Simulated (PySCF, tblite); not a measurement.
# C₆H₉GeNS: geometry, infrared bands and NMR shifts

Aim: predict the infrared bands and NMR shifts of C₆H₉GeNS (`Nc1cccc([S][GeH3])c1`).

Computed with tblite 0.8.0 and PySCF 2.14.0, with density-fitted response routines of our own, on a single molecule in the gas phase. Atoms are numbered from 0 throughout.

### 1 The starting structure

18 atoms, charge 0, multiplicity 1; geometry from: force field or distance geometry start.

Bonds of the start (Å): N0–C1 1.41, C1–C2 1.40, C2–C3 1.38, C3–C4 1.37, C4–C5 1.39, C5–S6 1.79, S6–Ge7 2.23, C5–C8 1.37, C8–C1 1.40, N0–H9 1.05, N0–H10 1.06, C2–H11 1.10, C3–H12 1.12, C4–H13 1.08, Ge7–H14 1.56, Ge7–H15 1.56, Ge7–H16 1.56, C8–H17 1.07.

### 2 Optimising the geometry with GFN2-xTB

What the job is given:

```
{"job": {"kind": "relax", "xc": "GFN2-xTB", "basis": "xTB"}, "charge": 0, "multiplicity": 1}
N     -2.802000     0.921000    -0.850000
C     -1.728100     0.141900    -0.385200
C     -1.947400    -0.741900     0.674300
C     -0.912700    -1.517900     1.152100
C      0.338500    -1.414900     0.594900
C      0.570700    -0.540300    -0.460100
S      2.238500    -0.489500    -1.110200
Ge     3.374100     1.048000     0.031500
C     -0.446200     0.237400    -0.944900
H     -2.648400     1.687300    -1.545200
H     -3.787200     0.731600    -0.493500
H     -2.938200    -0.843200     1.135800
H     -1.121200    -2.211600     1.999800
H      1.168300    -2.015800     0.950100
H      2.388900     1.856900     0.927500
H      4.332200     0.271100     0.994200
H      4.179000     1.977500    -0.930200
H     -0.267600     0.908600    -1.752700
```

Run with:

```sh
OMP_NUM_THREADS=1 python probes_run.py task.json out
```

One launch serves the whole session: the jobs run in the order shown.

The log of the run:

```text
step      E/eV     max force
  0    -694.47839    2.300
  1    -694.64733    1.080
  2    -694.71621    0.759
  3    -694.74182    0.516
  4    -694.77502    0.361
  5    -694.78744    0.331
  6    -694.80167    0.246
  7    -694.80688    0.276
  8    -694.81291    0.236
  9    -694.81758    0.173
 10    -694.82058    0.113
 11    -694.82252    0.119
 12    -694.82462    0.153
 13    -694.82716    0.148
 14    -694.82975    0.133
 15    -694.83193    0.127
 16    -694.83379    0.138
 17    -694.83556    0.147
 18    -694.83718    0.151
 19    -694.83850    0.142
 20    -694.83950    0.109
 21    -694.84039    0.086
 22    -694.84121    0.109
 23    -694.84190    0.082
 24    -694.84251    0.083
 25    -694.84321    0.087
 26    -694.84426    0.136
 27    -694.84579    0.188
 28    -694.84759    0.168
 29    -694.84930    0.106
 30    -694.85106    0.127
 31    -694.85378    0.199
 32    -694.85801    0.345
 33    -694.86329    0.388
 34    -694.86759    0.321
 35    -694.86928    0.265
 36    -694.87248    0.130
 37    -694.87317    0.066
 38    -694.87398    0.096
 39    -694.87563    0.096
 40    -694.87641    0.073
 41    -694.87746    0.066
 42    -694.87840    0.085
 43    -694.87949    0.082
 44    -694.88033    0.067
 45    -694.88094    0.053
 46    -694.88144    0.052
 47    -694.88200    0.058
 48    -694.88255    0.054
 49    -694.88305    0.058
 50    -694.88362    0.055
 51    -694.88442    0.087
 52    -694.88555    0.108
 53    -694.88669    0.086
 54    -694.88742    0.048
 55    -694.88782    0.046
 56    -694.88818    0.049
 57    -694.88862    0.059
 58    -694.88906    0.047
 59    -694.88944    0.041
 60    -694.88978    0.047
 61    -694.89013    0.048
 62    -694.89048    0.050
 63    -694.89079    0.046
 64    -694.89109    0.044
 65    -694.89145    0.056
 66    -694.89200    0.071
 67    -694.89277    0.080
 68    -694.89381    0.095
 69    -694.89506    0.106
 70    -694.89648    0.091
 71    -694.89760    0.115
 72    -694.89869    0.087
 73    -694.89942    0.051
 74    -694.90006    0.054
 75    -694.90053    0.059
 76    -694.90099    0.048
 77    -694.90134    0.043
 78    -694.90168    0.062
 79    -694.90209    0.078
 80    -694.90268    0.085
 81    -694.90360    0.056
 82    -694.90409    0.055
 83    -694.90461    0.055
 84    -694.90508    0.057
 85    -694.90565    0.050
 86    -694.90630    0.057
 87    -694.90707    0.058
 88    -694.90788    0.067
 89    -694.90869    0.074
 90    -694.90942    0.064
 91    -694.91006    0.057
 92    -694.91072    0.067
 93    -694.91160    0.097
 94    -694.91278    0.098
 95    -694.91399    0.086
 96    -694.91421    0.105
 97    -694.91552    0.055
 98    -694.91583    0.048
 99    -694.91622    0.039
100    -694.91645    0.041
101    -694.91681    0.042
102    -694.91711    0.039
103    -694.91736    0.024
104    -694.91749    0.018
105    -694.91754    0.014
106    -694.91757    0.010
107    -694.91759    0.010
```

Step by step: (not every step is listed)

```csv
step,energy from step 0 (eV),largest force (eV/Å)
0,0.0000,2.2999
1,-0.1689,1.0797
2,-0.2378,0.7591
3,-0.2634,0.5159
4,-0.2966,0.3607
5,-0.3090,0.3308
6,-0.3233,0.2456
7,-0.3285,0.2757
8,-0.3345,0.2362
17,-0.3572,0.1465
26,-0.3659,0.1357
35,-0.3909,0.2648
44,-0.4019,0.0666
53,-0.4083,0.0856
62,-0.4121,0.0500
71,-0.4192,0.1155
80,-0.4243,0.0851
89,-0.4303,0.0739
98,-0.4374,0.0480
102,-0.4387,0.0389
103,-0.4390,0.0235
104,-0.4391,0.0177
105,-0.4392,0.0137
106,-0.4392,0.0102
107,-0.4392,0.0099
```

Distances of close pairs at the start and the end, largest changes first:

```csv
bond,before (Å),after (Å),change (Å)
Ge7–H16,1.561,1.498,-0.063
Ge7–H15,1.565,1.503,-0.062
N0–H10,1.065,1.007,-0.058
Ge7–H14,1.558,1.503,-0.055
N0–H9,1.046,1.007,-0.039
C3–H12,1.115,1.080,-0.035
S6–Ge7,2.226,2.195,-0.031
N0–C1,1.406,1.377,-0.029
```

The end geometry stands in the next job.

### 3 Infrared spectrum with GFN2-xTB

What the job is given:

```
{"job": {"kind": "ir", "xc": "GFN2-xTB", "basis": "xTB"}, "charge": 0, "multiplicity": 1}
N     -2.825520     0.938520    -0.711824
C     -1.742089     0.173886    -0.342294
C     -1.825034    -0.711095     0.734691
C     -0.713130    -1.418756     1.145210
C      0.501475    -1.268354     0.497741
C      0.585444    -0.389020    -0.569990
S      2.130680    -0.197877    -1.460857
Ge     3.195395     0.894684     0.117702
C     -0.517109     0.325422    -0.993642
H     -2.792632     1.355188    -1.627679
H     -3.733024     0.608020    -0.427659
H     -2.769108    -0.835433     1.245084
H     -0.790586    -2.102327     1.977638
H      1.368829    -1.835561     0.802631
H      2.453335     2.151083     0.477294
H      3.340861     0.072623     1.367467
H      4.552234     1.245513    -0.410459
H     -0.428780     0.999802    -1.832710
```

The log of the run:

```text
mode    cm-1     km/mol
  1       9.8      1.38
  2      62.1      0.55
  3      96.7      0.50
  4     174.2      2.23
  5     211.5      1.10
  6     218.2      0.92
  7     367.6     18.34
  8     380.9      2.15
  9     396.1      4.78
 10     403.2     14.79
 11     420.7     16.77
 12     492.0      4.35
 13     496.6    131.11
 14     501.4     47.01
 15     527.4    259.11
 16     560.8     21.30
 17     648.5      4.78
 18     666.9     10.10
 19     750.6    512.96
 20     777.5    144.71
 21     816.8    120.89
 22     845.5    140.91
 23     852.3      4.66
 24     866.6      1.93
 25     893.1     18.68
 26     916.1      0.14
 27     985.2      2.57
 28    1027.3      8.31
 29    1109.6      6.54
 30    1129.8      1.48
 31    1183.3      3.27
 32    1256.3      3.67
 33    1305.8     57.55
 34    1336.3     12.48
 35    1434.6      0.29
 36    1467.8     25.02
 37    1510.0    144.03
 38    1568.3     35.31
 39    1604.3    235.22
 40    1920.7     95.76
 41    1995.2    422.91
 42    2039.6    446.36
 43    3071.9      4.07
 44    3076.6     47.94
 45    3084.0     26.64
 46    3090.5     42.16
 47    3464.2      4.58
 48    3518.5      1.04
```

The strongest bands and the atoms that carry them (share of the mass-weighted mode):

```csv
cm⁻¹,km/mol,atoms
527,259.1,"H9 27 %, H10 25 %, N0 12 %"
751,513.0,"H16 33 %, H15 29 %, H14 28 %"
778,144.7,"H13 26 %, H11 21 %, H12 14 %"
846,140.9,"H14 45 %, H15 45 %"
1510,144.0,"H9 26 %, H10 26 %, N0 17 %, C1 11 %"
1604,235.2,"C2 25 %, C8 19 %, C3 16 %, C5 16 %"
1995,422.9,"H14 49 %, H15 49 %"
2040,446.4,"H16 78 %, H14 11 %"
```

### 4 Nuclear shieldings: PBE0/pcSseg-1

Same as in step 3 but for these lines:

```diff
@@ -1,2 +1,2 @@
-{"job": {"kind": "ir", "xc": "GFN2-xTB", "basis": "xTB"}, "charge": 0, "multiplicity": 1}
+{"job": {"kind": "nmr", "xc": "PBE0", "basis": "pcSseg-1"}, "charge": 0, "multiplicity": 1}
 N     -2.825520     0.938520    -0.711824
```

With the program's defaults for keys left out, this is: GIAO PBE0/pcSseg-1 NMR shielding, non-relativistic, gas phase.

The log of the run:

```text
coarse grid: 72184 points
cycle   1  E = -2762.9160318478  dE =  8.748e-01  |g| = 9.338e-01  |ddm| = 4.393e+00
cycle   2  E = -2762.8945917453  dE =  2.144e-02  |g| = 9.539e-01  |ddm| = 1.309e+00
cycle   3  E = -2762.9999889178  dE = -1.054e-01  |g| = 9.326e-02  |ddm| = 7.365e-01
cycle   4  E = -2763.0010069590  dE = -1.018e-03  |g| = 4.971e-02  |ddm| = 1.370e-01
cycle   5  E = -2763.0016356516  dE = -6.287e-04  |g| = 1.163e-02  |ddm| = 6.135e-02
cycle   6  E = -2763.0016730319  dE = -3.738e-05  |g| = 2.837e-03  |ddm| = 1.821e-02
cycle   7  E = -2763.0016748745  dE = -1.843e-06  |g| = 1.065e-03  |ddm| = 3.816e-03
final grid: 151376 points
cycle   8  E = -2763.0016677219  dE =  4.092e-07  |g| = 1.712e-03  |ddm| = 4.169e-03
cycle   9  E = -2763.0016661225  dE =  1.599e-06  |g| = 2.974e-03  |ddm| = 5.002e-03
cycle  10  E = -2763.0016684652  dE = -2.343e-06  |g| = 2.748e-04  |ddm| = 3.329e-03
cycle  11  E = -2763.0016684840  dE = -1.881e-08  |g| = 2.698e-05  |ddm| = 2.826e-04
cycle  12  E = -2763.0016684842  dE = -1.719e-10  |g| = 7.748e-06  |ddm| = 4.356e-05
converged SCF energy = -2763.0016684842

GIAO shielding tensors (ppm)
atom      isotropic    diamagn.    paramagn.     s11        s22        s33       span
  0 N      190.788     315.436    -124.647    156.482    162.237    253.645     97.163
  1 C       34.082     255.072    -220.991    -54.992      6.067    151.170    206.162
  2 C       71.151     253.737    -182.587    -14.595     62.106    165.941    180.535
  3 C       51.065     254.426    -203.361    -58.433     38.401    173.227    231.660
  4 C       57.904     251.992    -194.088    -39.847     54.496    159.062    198.909
  5 C       44.678     261.776    -217.098    -54.369     37.452    150.950    205.319
  6 S      613.361    1057.030    -443.669    404.330    520.365    915.387    511.057
  7 Ge    1472.048    2756.335   -1284.288   1321.740   1436.608   1657.795    336.055
  8 C       64.467     251.404    -186.937    -18.456     68.318    143.540    161.996
  9 H       28.240      31.274      -3.034     21.110     27.697     35.911     14.801
 10 H       28.256      29.972      -1.717     21.234     26.864     36.669     15.435
 11 H       25.136      31.617      -6.481     21.451     25.642     28.313      6.863
 12 H       24.382      30.557      -6.176     21.106     25.000     27.039      5.933
 13 H       24.636      33.068      -8.432     20.615     23.007     30.287      9.672
 14 H       27.341      29.172      -1.831     20.234     23.739     38.050     17.816
 15 H       27.121      29.446      -2.325     19.619     23.517     38.228     18.610
 16 H       27.235      28.406      -1.172     20.416     21.521     39.767     19.351
 17 H       24.685      33.781      -9.096     20.026     22.867     31.161     11.135
```

It took 52 s on 1 thread of Arm Neoverse V2, shared host; peak memory 0.97 GiB.

The references, computed at this level on geometries of the same kind, shield at (ppm): 1H TMS 31.72, 13C TMS 186.9, 15N NH3 267.7, 33S CS2 504, 73Ge GeMe4 1331. Their shielding less the atom's gives the shift. The references are single molecules in the gas phase, so shifts against H2O, NH3, PH3, H3PO4 or CFCl3 are not on the usual liquid scales and can be off by tens of ppm. Atoms listed in one row are averaged.

```csv
atoms,environment,σ (ppm),δ (ppm)
C1,aromatic carbon bearing nitrogen,34.1,152.8
C5,aromatic carbon bearing sulfur,44.7,142.2
C3,aromatic CH,51.1,135.9
C4,aromatic CH,57.9,129.0
C8,aromatic CH,64.5,122.5
C2,aromatic CH,71.2,115.8
H12,hydrogen on an aromatic CH,24.38,7.34
H13,hydrogen on an aromatic CH,24.64,7.08
H17,hydrogen on an aromatic CH,24.68,7.03
H11,hydrogen on an aromatic CH,25.14,6.58
"H14, H15, H16",hydrogen on a germanium bonded to S,27.23,4.48
"H9, H10",hydrogen on an aniline-type nitrogen,28.25,3.47
N0,aniline-type nitrogen,190.8,76.9
S6,"sulfur bonded to C, Ge",613,-110
Ge7,"germanium bonded to S, 3 H",1472,-141
```

Charges from the same density, by scheme (e):

```csv
atoms,Mulliken,IAO,Hirshfeld,ESP fit
N0,-0.41,-0.50,-0.19,-0.80
C1,0.05,0.13,0.05,0.26
C2,-0.06,-0.21,-0.08,-0.26
C3,-0.07,-0.13,-0.05,-0.20
C4,0.04,-0.19,-0.08,-0.09
C5,-0.44,-0.08,-0.02,-0.02
S6,-0.09,-0.13,-0.08,-0.23
Ge7,0.19,0.45,0.28,0.24
C8,0.09,-0.21,-0.08,-0.11
```

Mayer bond orders: N0–C1 1.16, C1–C2 1.33, C2–C3 1.47, C3–C4 1.43, C4–C5 1.35, C5–S6 1.08, S6–Ge7 0.98, C5–C8 1.40, C8–C1 1.32.

Ring of atoms C1, C2, C3, C4, C5, C8: NICS(0) -8.2, NICS(1) -9.9, NICS(1)zz -23.3 ppm (means of both faces).

### 5 Outcome

```
                                                              quantity                                         value
                             strongest single infrared mode (GFN2-xTB)                          751 cm⁻¹, 513 km/mol
                                          zero-point energy (GFN2-xTB)                                 79.4 kcal/mol
                                13C shifts against TMS (PBE0/pcSseg-1)  152.8, 142.2, 135.9, 129.0, 122.5, 115.8 ppm
1H shifts against TMS (PBE0/pcSseg-1, means over atoms taken as alike)        7.34, 7.08, 7.03, 6.58, 4.48, 3.47 ppm
                                15N shifts against NH3 (PBE0/pcSseg-1)                                      76.9 ppm
                                33S shifts against CS2 (PBE0/pcSseg-1)                                      -110 ppm
                             73Ge shifts against GeMe4 (PBE0/pcSseg-1)                                      -141 ppm
```

Over 107 steps the energy fell by 0.439 eV; of the close pairs, Ge7–H16 changed most, 1.561 to 1.498 Å. All 48 modes are real, so the xTB geometry is a minimum. The strongest single mode, at 751 cm⁻¹, has its largest shares on H16, H15 and H14 (the list is cut at 3 atoms). Unscaled tight-binding wavenumbers are off by several per cent, some by more. Its intensities can rank the bands wrongly. At PBE0/pcSseg-1: Shielding is most anisotropic at S6 (span 511 ppm, paramagnetic term -444 ppm). NICS(1)zz of -23 ppm above the planar ring from C1 marks a diatropic (aromatic) ring current. Spin-orbit coupling is left out, which matters for shieldings and couplings at and beside the heavy atoms.
